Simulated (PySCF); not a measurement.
**C4H2BF3O: runs on many settings**

Aim: see how C4H2BF3O (`FB(F)c1ccc(F)o1`) answers to the choice of functional, basis, grid and SCF options.

Computed with PySCF 2.14.0, with density-fitted response routines of our own, on a single molecule, in the gas phase or a continuum. Atoms count from 0, in the outputs and in this text.

### 1 The molecule as given

11 atoms, charge 0, multiplicity 1; geometry from: GFN2-xTB.

Bonds of the start (Å): F0–B1 1.32, B1–F2 1.31, B1–C3 1.54, C3–C4 1.38, C4–C5 1.41, C5–C6 1.36, C6–F7 1.32, C6–O8 1.32, O8–C3 1.37, C4–H9 1.07, C5–H10 1.07.

### 2 Shielding tensors: PBE0/pcSseg-1

Job settings and geometry (Å):

```
{"job": {"kind": "nmr", "xc": "PBE0", "basis": "pcSseg-1"}, "charge": 0, "multiplicity": 1}
F      2.830047    -0.917093     0.207618
B      2.111728     0.163022    -0.036445
F      2.807503     1.251185    -0.281103
C      0.576472     0.105193    -0.025189
C     -0.271102    -0.958820     0.213210
C     -1.591612    -0.483878     0.104118
C     -1.445838     0.839851    -0.193062
F     -2.360976     1.768547    -0.403145
O     -0.181264     1.216857    -0.275675
H      0.037478    -1.958680     0.440028
H     -2.507011    -1.023512     0.223681
```

Method: GIAO PBE0/pcSseg-1 NMR shielding, non-relativistic, gas phase.

The run is started by

```console
$ OMP_NUM_THREADS=1 python probes_run.py task.json out
```

One launch serves the whole session: the jobs run in the order shown.

The log of the run:

```text
coarse grid: 11016 points
cycle   1  E = -552.5182494198  dE =  1.765e+00  |g| = 8.337e-01  |ddm| = 3.230e+00
cycle   2  E = -552.4040813038  dE =  1.142e-01  |g| = 1.201e+00  |ddm| = 1.098e+00
cycle   3  E = -552.6374398868  dE = -2.334e-01  |g| = 5.999e-02  |ddm| = 6.671e-01
cycle   4  E = -552.6379410496  dE = -5.012e-04  |g| = 4.054e-02  |ddm| = 8.126e-02
cycle   5  E = -552.6383111758  dE = -3.701e-04  |g| = 1.090e-02  |ddm| = 3.880e-02
cycle   6  E = -552.6383347237  dE = -2.355e-05  |g| = 4.200e-03  |ddm| = 1.164e-02
cycle   7  E = -552.6383384095  dE = -3.686e-06  |g| = 1.069e-03  |ddm| = 3.375e-03
final grid: 112808 points
cycle   8  E = -552.7141837964  dE = -5.627e-05  |g| = 8.843e-03  |ddm| = 3.011e-02
cycle   9  E = -552.7141651462  dE =  1.865e-05  |g| = 1.355e-02  |ddm| = 1.184e-02
cycle  10  E = -552.7141969895  dE = -3.184e-05  |g| = 1.695e-03  |ddm| = 7.960e-03
cycle  11  E = -552.7141976295  dE = -6.400e-07  |g| = 3.728e-04  |ddm| = 1.649e-03
cycle  12  E = -552.7141976558  dE = -2.626e-08  |g| = 1.270e-04  |ddm| = 3.059e-04
cycle  13  E = -552.7141976588  dE = -3.031e-09  |g| = 2.627e-05  |ddm| = 9.831e-05
cycle  14  E = -552.7141976590  dE = -1.342e-10  |g| = 9.405e-06  |ddm| = 2.626e-05
converged SCF energy = -552.7141976590

GIAO shielding tensors (ppm)
atom      isotropic    diamagn.    paramagn.     s11        s22        s33       span
  0 F      271.761     467.435    -195.674    126.577    316.082    372.625    246.047
  1 B       81.054     193.470    -112.416     74.625     83.637     84.900     10.275
  2 F      264.512     466.650    -202.138    116.072    298.651    378.814    262.742
  3 C       46.110     254.503    -208.393    -22.728     51.795    109.264    131.991
  4 C       45.108     254.724    -209.615    -56.282     31.806    159.800    216.082
  5 C       93.727     257.296    -163.569     42.651     72.177    166.354    123.703
  6 C       13.438     251.707    -238.269    -49.268     39.656     49.926     99.194
  7 F      274.146     469.785    -195.639    168.477    306.725    347.235    178.758
  8 O       38.200     399.649    -361.449   -113.962      4.332    224.231    338.194
  9 H       23.959      32.023      -8.064     22.259     23.232     26.386      4.127
 10 H       25.766      30.551      -4.786     22.714     26.283     28.299      5.585
```

Wall time 14 s (1 thread of Arm Neoverse V2, shared host); peak memory 0.73 GiB.

Shifts follow as δ = σ(reference) − σ, with reference shieldings (ppm) from runs at the same level and on the same kind of geometry: ¹H TMS 31.72, ¹³C TMS 186.9, ¹⁹F CFCl3 170.9, ¹⁷O H2O 336.1, ¹¹B BF3·OEt2 100.1. The references are single molecules in the gas phase, so shifts against H2O, NH3, PH3, H3PO4 or CFCl3 are not on the usual liquid scales and can be off by tens of ppm. Atoms listed in one row are averaged.

| atoms | environment | σ (ppm) | δ (ppm) | δ scaled to CDCl3 |
| --- | --- | --- | --- | --- |
| C6 | aromatic carbon bearing fluorine | 13.4 | 173.5 | 167.4 |
| C4 | aromatic CH | 45.1 | 141.8 | 136.5 |
| C3 | substituted aromatic carbon next to the ring oxygen | 46.1 | 140.8 | 135.5 |
| C5 | aromatic CH | 93.7 | 93.2 | 89.0 |
| H9 | hydrogen on an aromatic CH | 23.96 | 7.76 | 7.42 |
| H10 | hydrogen on an aromatic CH | 25.77 | 5.95 | 5.72 |
| F0, F2 | fluorine bonded to B | 268.1 | -97.2 | – |
| F7 | aryl fluorine | 274.1 | -103.2 | – |
| B1 | boron bonded to C, 2 F | 81.1 | 19.0 | – |
| O8 | aromatic ring oxygen | 38.2 | 297.9 | – |

The scaled column applies a straight-line fit of computed shieldings to shifts measured in CDCl3; 19F shifts take a fit of their own (root-mean-square error 0.16 ppm for H, 1.9 ppm for C).

The run also stored atomic charges by several schemes (e):

| atoms | Mulliken | IAO | Hirshfeld | ESP fit |
| --- | --- | --- | --- | --- |
| F0, F2 | -0.29 | -0.31 | -0.14 | -0.30 |
| B1 | 0.74 | 0.70 | 0.29 | 0.74 |
| C3 | -0.02 | -0.06 | -0.05 | -0.21 |
| C4 | -0.11 | -0.15 | -0.05 | -0.10 |
| C5 | -0.20 | -0.27 | -0.10 | -0.42 |
| C6 | 0.54 | 0.48 | 0.17 | 0.52 |
| F7 | -0.23 | -0.22 | -0.06 | -0.17 |
| O8 | -0.36 | -0.22 | -0.06 | -0.18 |

Mayer bond orders: F0–B1 1.11, B1–F2 1.14, B1–C3 1.00, C3–C4 1.52, C4–C5 1.27, C5–C6 1.54, C6–F7 1.04, C6–O8 1.17, O8–C3 0.95.

Ring of atoms C3, C4, C5, C6, O8: NICS(0) -12.2, NICS(1) -9.7, NICS(1)zz -23.7 ppm (means of both faces).

### 3 TDDFT and polarisability: PBE0/def2-SVPD

The job, as its differences from that of step 2:

```diff
@@ -1,2 +1,2 @@
-{"job": {"kind": "nmr", "xc": "PBE0", "basis": "pcSseg-1"}, "charge": 0, "multiplicity": 1}
+{"job": {"kind": "uv", "xc": "PBE0", "basis": "def2-SVPD", "nstates": 6, "ntriplets": 2}, "charge": 0, "multiplicity": 1}
 F      2.830047    -0.917093     0.207618
```

With the program's defaults for keys left out, this is: TDDFT PBE0/def2-SVPD, vertical, gas phase, core orbitals frozen in the response.

The log of the run:

```text
coarse grid: 11016 points
cycle   1  E = -552.1884058662  dE =  1.702e+00  |g| = 7.801e-01  |ddm| = 7.101e+00
cycle   2  E = -552.0772676215  dE =  1.111e-01  |g| = 1.128e+00  |ddm| = 2.087e+00
cycle   3  E = -552.3008178684  dE = -2.236e-01  |g| = 6.062e-02  |ddm| = 1.284e+00
cycle   4  E = -552.3013478233  dE = -5.300e-04  |g| = 4.120e-02  |ddm| = 1.756e-01
cycle   5  E = -552.3017543868  dE = -4.066e-04  |g| = 1.044e-02  |ddm| = 7.835e-02
cycle   6  E = -552.3017771091  dE = -2.272e-05  |g| = 4.179e-03  |ddm| = 2.593e-02
cycle   7  E = -552.3017808492  dE = -3.740e-06  |g| = 1.042e-03  |ddm| = 7.243e-03
final grid: 112808 points
cycle   8  E = -552.3787414727  dE = -4.709e-05  |g| = 7.615e-03  |ddm| = 1.277e-01
cycle   9  E = -552.3787260607  dE =  1.541e-05  |g| = 1.189e-02  |ddm| = 2.095e-02
cycle  10  E = -552.3787524507  dE = -2.639e-05  |g| = 1.442e-03  |ddm| = 1.307e-02
cycle  11  E = -552.3787529542  dE = -5.035e-07  |g| = 3.088e-04  |ddm| = 3.369e-03
cycle  12  E = -552.3787529727  dE = -1.845e-08  |g| = 1.128e-04  |ddm| = 5.665e-04
cycle  13  E = -552.3787529751  dE = -2.479e-09  |g| = 2.464e-05  |ddm| = 1.671e-04
cycle  14  E = -552.3787529753  dE = -1.281e-10  |g| = 8.950e-06  |ddm| = 5.797e-05
converged SCF energy = -552.3787529753

Static polarisability (au): isotropic 62.405, principal 39.455 62.265 85.496

Singlet excitations
state   eV       nm        f      main configurations
  1   5.4014    229.5   0.32693   H->L 0.96
  2   6.6042    187.7   0.01758   H-1->L 0.72, H->L+2 0.24
  3   6.6178    187.3   0.00078   H->L+1 0.94
  4   7.1514    173.4   0.01773   H->L+3 0.92
  5   7.6365    162.4   0.00610   H->L+4 0.95
  6   7.6386    162.3   0.21597   H->L+2 0.70, H-1->L 0.23

Triplet excitations (Tamm-Dancoff, eV): 3.4812 5.2314
```

Run time: 26 s. Hardware: 1 thread of Arm Neoverse V2, shared host; peak memory 0.83 GiB.

Frontier orbitals and where they lie:

| orbital | eV | atoms |
| --- | --- | --- |
| HOMO−3 | -12.03 | F2 40 %, F0 39 %, O8 9 % |
| HOMO−2 | -10.99 | C3 24 %, F2 15 %, B1 14 % |
| HOMO−1 | -9.14 | C4 29 %, C5 27 %, O8 23 % |
| HOMO | -7.41 | C3 29 %, C6 20 %, C5 15 % |
| LUMO | -1.51 | C4 20 %, B1 19 %, C3 16 % |
| LUMO+1 | 0.40 | B1 38 %, C6 12 %, C5 10 % |
| LUMO+2 | 0.76 | C5 30 %, C6 23 %, C4 11 % |

With each of the 6 states as a Gaussian band of 0.4 eV half-width at 1/e, the curve within the window shown has maxima at 229 nm (ε 13,000), 162 nm (ε 9,100) L/(mol cm). Beyond the last state computed it falls off for lack of states. The curve at chosen wavelengths:

(nm, ε (L/mol/cm)): (156, 5137), (160, 8510), (164, 8845), (168, 6319), (172, 3504), (176, 1832), (180, 1165), (185, 937), (189, 817), (193, 644), (197, 501), (201, 574), (205, 1116), (209, 2394), (213, 4537), (217, 7337), (221, 10202), (225, 12362), (229, 13231), (234, 12324), (238, 10415), (242, 8056), (246, 5755), (250, 3827), (254, 2386), (258, 1404)

Further results of this job:

| property | computed |
| --- | --- |
| dipole moment (D) | 2.72 |
| polarisability (Å³) | 9.25 |
| HOMO–LUMO gap (eV) | 5.90 |
| −ε(HOMO) (eV) | 7.41 |

### 4 NMR shieldings: LDA/aug-cc-pVDZ in methanol

The job, as its differences from that of step 3:

```diff
@@ -1,2 +1,2 @@
-{"job": {"kind": "uv", "xc": "PBE0", "basis": "def2-SVPD", "nstates": 6, "ntriplets": 2}, "charge": 0, "multiplicity": 1}
+{"job": {"kind": "nmr", "xc": "LDA", "basis": "aug-cc-pVDZ", "solvent": "methanol", "pop": true}, "charge": 0, "multiplicity": 1}
 F      2.830047    -0.917093     0.207618
```

Level: GIAO LDA/aug-cc-pVDZ NMR shielding, non-relativistic, IEF-PCM methanol.

The log of the run:

```text
coarse grid: 11016 points
cycle   1  E = -549.2190080357  dE =  1.547e+00  |g| = 7.896e-01  |ddm| = 1.315e+01
cycle   2  E = -548.9180950602  dE =  3.009e-01  |g| = 1.497e+00  |ddm| = 4.463e+00
cycle   3  E = -549.3342603906  dE = -4.162e-01  |g| = 1.417e-01  |ddm| = 2.841e+00
cycle   4  E = -549.3380595976  dE = -3.799e-03  |g| = 7.492e-02  |ddm| = 5.851e-01
cycle   5  E = -549.3393489359  dE = -1.289e-03  |g| = 2.776e-02  |ddm| = 1.908e-01
cycle   6  E = -549.3395276448  dE = -1.787e-04  |g| = 8.240e-03  |ddm| = 6.851e-02
cycle   7  E = -549.3395401701  dE = -1.253e-05  |g| = 3.216e-03  |ddm| = 1.989e-02
cycle   8  E = -549.3395423363  dE = -2.166e-06  |g| = 7.536e-04  |ddm| = 6.230e-03
final grid: 112808 points
cycle   9  E = -549.3251776005  dE = -7.195e-05  |g| = 6.393e-03  |ddm| = 3.083e-01
cycle  10  E = -549.3251641239  dE =  1.348e-05  |g| = 1.096e-02  |ddm| = 3.531e-02
cycle  11  E = -549.3251848217  dE = -2.070e-05  |g| = 9.386e-04  |ddm| = 1.940e-02
cycle  12  E = -549.3251849933  dE = -1.716e-07  |g| = 3.211e-04  |ddm| = 3.104e-03
cycle  13  E = -549.3251850168  dE = -2.352e-08  |g| = 7.243e-05  |ddm| = 8.197e-04
cycle  14  E = -549.3251850179  dE = -1.022e-09  |g| = 2.902e-05  |ddm| = 1.877e-04
cycle  15  E = -549.3251850180  dE = -1.553e-10  |g| = 9.264e-06  |ddm| = 6.070e-05
converged SCF energy = -549.3251850180

GIAO shielding tensors (ppm)
atom      isotropic    diamagn.    paramagn.     s11        s22        s33       span
  0 F      276.081     454.299    -178.217    147.346    303.907    376.991    229.645
  1 B       85.673     224.292    -138.619     77.910     85.552     93.557     15.646
  2 F      273.830     448.831    -175.001    141.758    294.635    385.098    243.340
  3 C       58.643     239.340    -180.696      1.446     59.602    114.882    113.436
  4 C       60.512     231.740    -171.228    -29.365     41.949    168.953    198.319
  5 C      103.851     227.645    -123.794     56.445     78.213    176.895    120.450
  6 C       27.424     258.931    -231.507    -24.580     53.263     53.589     78.168
  7 F      282.043     475.940    -193.897    186.694    304.133    355.303    168.608
  8 O       61.605     378.524    -316.919    -73.933     33.903    224.844    298.777
  9 H       23.270      36.643     -13.373     21.750     21.936     26.124      4.374
 10 H       24.993      32.743      -7.751     22.490     26.035     26.453      3.963
```

Run time: 15 s. Hardware: 1 thread of Arm Neoverse V2, shared host; peak memory 0.79 GiB.

Key values: σ C6 27.4, C3 58.6, C4 60.5, C5 103.9, H9 23.27, H10 24.99 ppm.

(Part 1 of 2 ends here.)
